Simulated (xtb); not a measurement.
# A workflow on AlSiH4SO (SMILES [SiH3][O][Al][SH])

Wanted: a structure relaxation (GFN2-xTB), then the harmonic vibrations of AlSiH4SO. 

The calculation is run with xtb 6.7.1.

3 further runs of the same task are left out: 3 set aside as unsound or not needed.

### Step 1. The structure to begin with

The species is AlSiH4SO (8 atoms), meant as a doublet with charge 0. As SMILES, `[SiH3][O][Al][SH]`. The shape is that of a PBE0-D4/def2-TZVP optimisation. This is one conformer, not always the lowest. The run starts from this shape.

Bond lengths: Si1–O2 1.627 Å, O2–Al3 1.685 Å, Al3–S4 2.204 Å, Si1–H5 1.487 Å, Si1–H6 1.487 Å, Si1–H7 1.487 Å, S4–H8 1.347 Å. Angles: Si1–O2–Al3 171.2°, O2–Al3–S4 117.4°, O2–Si1–H5 109.8°, O2–Si1–H6 110.3°, O2–Si1–H7 110.1°, Al3–S4–H8 91.1°, H5–Si1–H6 108.8°, H5–Si1–H7 108.9°, H6–Si1–H7 108.9°.

### Step 2. A structure relaxation at GFN2-xTB (ALPB hexane) (run 1)

detailed.inp reads:

```
$scc
   guess=goedecker
$end
```

input.xyz reads:

```xyz
8

Si    -0.15390000     1.47370000    -0.23730000
O      0.27580000     0.03990000     0.40150000
Al     0.82170000    -1.30550000     1.25670000
S      0.33570000    -3.29400000     0.43980000
H     -1.12400000     1.26100000    -1.34390000
H     -0.78820000     2.33080000     0.79910000
H      1.04290000     2.17330000    -0.77450000
H     -0.31760000    -2.73630000    -0.59720000
```

Run with:

```console
$ xtb input.xyz --alpb hexane --opt vtight --input detailed.inp --chrg 0 --uhf 1 > run.log
```

The log of the run:

```text
* xtb version 6.7.1
[...]
      * Solvation model:               ALPB
        Solvent                        hexane
[...]
        Solvent mass                       8.6180E+01 g/mol
[...]
          :  # basis functions                  38          :
[...]
          :  # electrons                        23          :
[...]
          :  Hamiltonian                  GFN2-xTB          :
[...]
          :  net charge                          0          :
          :  unpaired electrons                  1          :
[...]
   *** convergence criteria satisfied after 13 iterations ***
[...]
   *** GEOMETRY OPTIMIZATION CONVERGED AFTER 18 ITERATIONS ***
[...]
   *** convergence criteria satisfied after 3 iterations ***
[...]
         ::                     SUMMARY                     ::
         :::::::::::::::::::::::::::::::::::::::::::::::::::::
         :: total energy             -12.263655643313 Eh    ::
         :: total w/o Gsasa/hb       -12.259393366718 Eh    ::
         :: gradient norm              0.000035519241 Eh/a0 ::
         :: HOMO-LUMO gap              3.163565505916 eV    ::
         ::.................................................::
         :: SCC energy               -12.333737755046 Eh    ::
         :: -> isotropic ES            0.060004667538 Eh    ::
         :: -> anisotropic ES          0.001553654205 Eh    ::
         :: -> anisotropic XC         -0.000006483311 Eh    ::
         :: -> dispersion             -0.005110325417 Eh    ::
         :: -> Gsolv                  -0.007432246206 Eh    ::
         ::    -> Gelec               -0.003169969611 Eh    ::
         ::    -> Gsasa               -0.009075632415 Eh    ::
         ::    -> Ghb                  0.000000000000 Eh    ::
         ::    -> Gshift               0.004813355820 Eh    ::
[...]
        12        1.0000           -0.3233988              -8.8001 (HOMO)
        13                         -0.2071399              -5.6366 (LUMO)
[...]
     #   Z          covCN         q      C6AA      α(0)
     1  14 Si       3.579     0.530    97.693    19.004
     2   8 O        1.504    -0.490    22.804     6.440
     3  13 Al       1.624     0.406   189.590    33.759
     4  16 S        1.758    -0.381   157.816    21.145
     5   1 H        0.918    -0.088     5.173     3.557
     6   1 H        0.919    -0.086     5.104     3.533
     7   1 H        0.919    -0.086     5.112     3.536
     8   1 H        0.923     0.197     1.116     1.652
[...]
molecular dipole:
                 x           y           z       tot (Debye)
 q only:       -0.057       0.861      -0.090
   full:       -0.010       0.999      -0.020       2.539
molecular quadrupole (traceless):
[...]
          | TOTAL ENERGY              -12.263655643313 Eh   |
          | GRADIENT NORM               0.000035519241 Eh/α |
          | HOMO-LUMO GAP               3.163565505916 eV   |
           -------------------------------------------------
[...]
```

Standard error:

```text
normal termination of xtb
```

Wall time 0.095 s (1 thread of Intel Xeon 6975P-C (Granite Rapids), shared host).

Step by step:

```
step  energy from the first frame kept (eV)
   0                                 0.0000
   1                                -0.0668
   2                                -0.0807
   3                                -0.0856
   4                                -0.0895
   5                                -0.0907
   6                                -0.0912
   7                                -0.0915
   8                                -0.0917
   9                                -0.0918
  10                                -0.0919
  11                                -0.0919
  12                                -0.0919
  13                                -0.0919
  14                                -0.0919
  15                                -0.0919
  16                                -0.0919
  17                                -0.0919
```

After the run. Bond lengths: Si1–O2 1.649 Å, O2–Al3 1.675 Å, Al3–S4 2.254 Å, Si1–H5 1.463 Å, Si1–H6 1.461 Å, Si1–H7 1.462 Å, S4–H8 1.327 Å. Angles: Si1–O2–Al3 179.8°, O2–Al3–S4 124.6°, O2–Si1–H5 105.6°, O2–Si1–H6 105.6°, O2–Si1–H7 105.5°, Al3–S4–H8 91.9°, H5–Si1–H6 112.9°, H5–Si1–H7 112.9°, H6–Si1–H7 113.3°.

### Step 3. The harmonic vibrations at GFN2-xTB (ALPB hexane) (run 2)

xtb.inp reads:

```
$scc
   guess=goedecker
$thermo
   sthr=100
$end
```

geom.xyz reads:

```xyz
8

Si    -0.16724300     1.55819700    -0.24863700
O      0.32472200     0.15454800     0.46385800
Al     0.81848200    -1.27385100     1.18505600
S      0.31951700    -3.33400600     0.41893100
H     -1.10356800     1.16003100    -1.29990600
H     -0.80078800     2.33640500     0.81380900
H      1.04797600     2.17727600    -0.77409200
H     -0.34669900    -2.83570100    -0.61481800
```

Run with:

```console
$ xtb geom.xyz --input xtb.inp --uhf 1 --hess --alpb hexane -P 1 > xtb.out
```

The log of the run, cut to the lines that bear on the results:

```text
* xtb version 6.7.1
[...]
      * Solvation model:               ALPB
        Solvent                        hexane
[...]
        Solvent mass                       8.6180E+01 g/mol
[...]
          :  # basis functions                  38          :
[...]
          :  # electrons                        23          :
[...]
          :  Hamiltonian                  GFN2-xTB          :
[...]
          :  net charge                          0          :
          :  unpaired electrons                  1          :
[...]
   *** convergence criteria satisfied after 14 iterations ***
[...]
         ::                     SUMMARY                     ::
         :::::::::::::::::::::::::::::::::::::::::::::::::::::
         :: total energy             -12.263655643295 Eh    ::
         :: total w/o Gsasa/hb       -12.259393366534 Eh    ::
         :: gradient norm              0.000035533911 Eh/a0 ::
         :: HOMO-LUMO gap              3.163568362633 eV    ::
         ::.................................................::
         :: SCC energy               -12.333737714708 Eh    ::
         :: -> isotropic ES            0.060003591365 Eh    ::
         :: -> anisotropic ES          0.001553633584 Eh    ::
         :: -> anisotropic XC         -0.000006472137 Eh    ::
         :: -> dispersion             -0.005110311572 Eh    ::
         :: -> Gsolv                  -0.007432259774 Eh    ::
         ::    -> Gelec               -0.003169983012 Eh    ::
         ::    -> Gsasa               -0.009075632581 Eh    ::
         ::    -> Ghb                  0.000000000000 Eh    ::
         ::    -> Gshift               0.004813355820 Eh    ::
[...]
        12        1.0000           -0.3233987              -8.8001 (HOMO)
        13                         -0.2071398              -5.6366 (LUMO)
[...]
molecular dipole:
                 x           y           z       tot (Debye)
 q only:       -0.057       0.861      -0.090
   full:       -0.009       0.999      -0.020       2.539
molecular quadrupole (traceless):
[...]
          | TOTAL ENERGY              -12.263655644162 Eh   |
          | TOTAL ENTHALPY            -12.219242095652 Eh   |
          | TOTAL FREE ENERGY         -12.260333139690 Eh   |
          | GRADIENT NORM               0.000035528726 Eh/α |
[...]
```

Standard error:

```text
normal termination of xtb
```

It also wrote vibspectrum:

```text
$vibrational spectrum
#  mode     symmetry     wave number   IR intensity    selection rules
#                         cm**(-1)      (km*mol⁻¹)        IR
     1                      -0.00         0.00000          -
     2                      -0.00         0.00000          -
     3                      -0.00         0.00000          -
     4                      -0.00         0.00000          -
     5                      -0.00         0.00000          -
     6                       0.00         0.00000          -
     7        a             37.43         0.70121         YES
     8        a             57.94         4.10136         YES
     9        a             84.43        37.76547         YES
    10        a            180.24        11.13514         YES
    11        a            182.03        16.61930         YES
    12        a            391.09        49.93384         YES
    13        a            457.89        19.64362         YES
    14        a            546.53        44.59679         YES
    15        a            613.59        70.84126         YES
    16        a            615.31        79.63674         YES
    17        a            757.55       220.99968         YES
    18        a            760.87       229.02105         YES
    19        a            789.59       627.87245         YES
    20        a            984.93       446.95998         YES
    21        a           2241.90       379.78849         YES
    22        a           2254.20       405.45255         YES
    23        a           2269.17        82.89570         YES
    24        a           2417.41        74.80263         YES
$end
```

Wall time 0.19 s (1 thread of Intel Xeon 6975P-C (Granite Rapids), shared host).

### Step 4. Results

| quantity | value |
| --- | --- |
| run 1, GFN2-xTB: total energy at the end | -12.26366 Eh |
| run 1, GFN2-xTB: dipole moment | 2.54 D |
| run 1, GFN2-xTB: HOMO energy (partly filled) | -8.80 eV |
| run 1, GFN2-xTB: LUMO energy | -5.64 eV |
| run 1, GFN2-xTB: dispersion energy | -13.42 kJ/mol |
| run 1, GFN2-xTB: solvent term in the energy | -19.5 kJ/mol |
| run 1, GFN2-xTB: mean polarisability (D4 model) | 92.6 bohr³ |
| run 2, GFN2-xTB: lowest harmonic wavenumber | 37 cm⁻¹ |
| run 2, GFN2-xTB: highest harmonic wavenumber | 2417 cm⁻¹ |
| run 2, GFN2-xTB: zero-point energy | 93.6 kJ/mol |

In words: The optimisation (run 1, GFN2-xTB) took 18 steps and changed the energy by -0.092 eV. Mulliken charges (run 1, GFN2-xTB) run from -0.49 on O2 to +0.53 on Si1. All 18 modes (run 2, GFN2-xTB) are real, so the shape is a minimum at this level. Mulliken charges (run 2, GFN2-xTB) run from -0.49 on O2 to +0.53 on Si1.
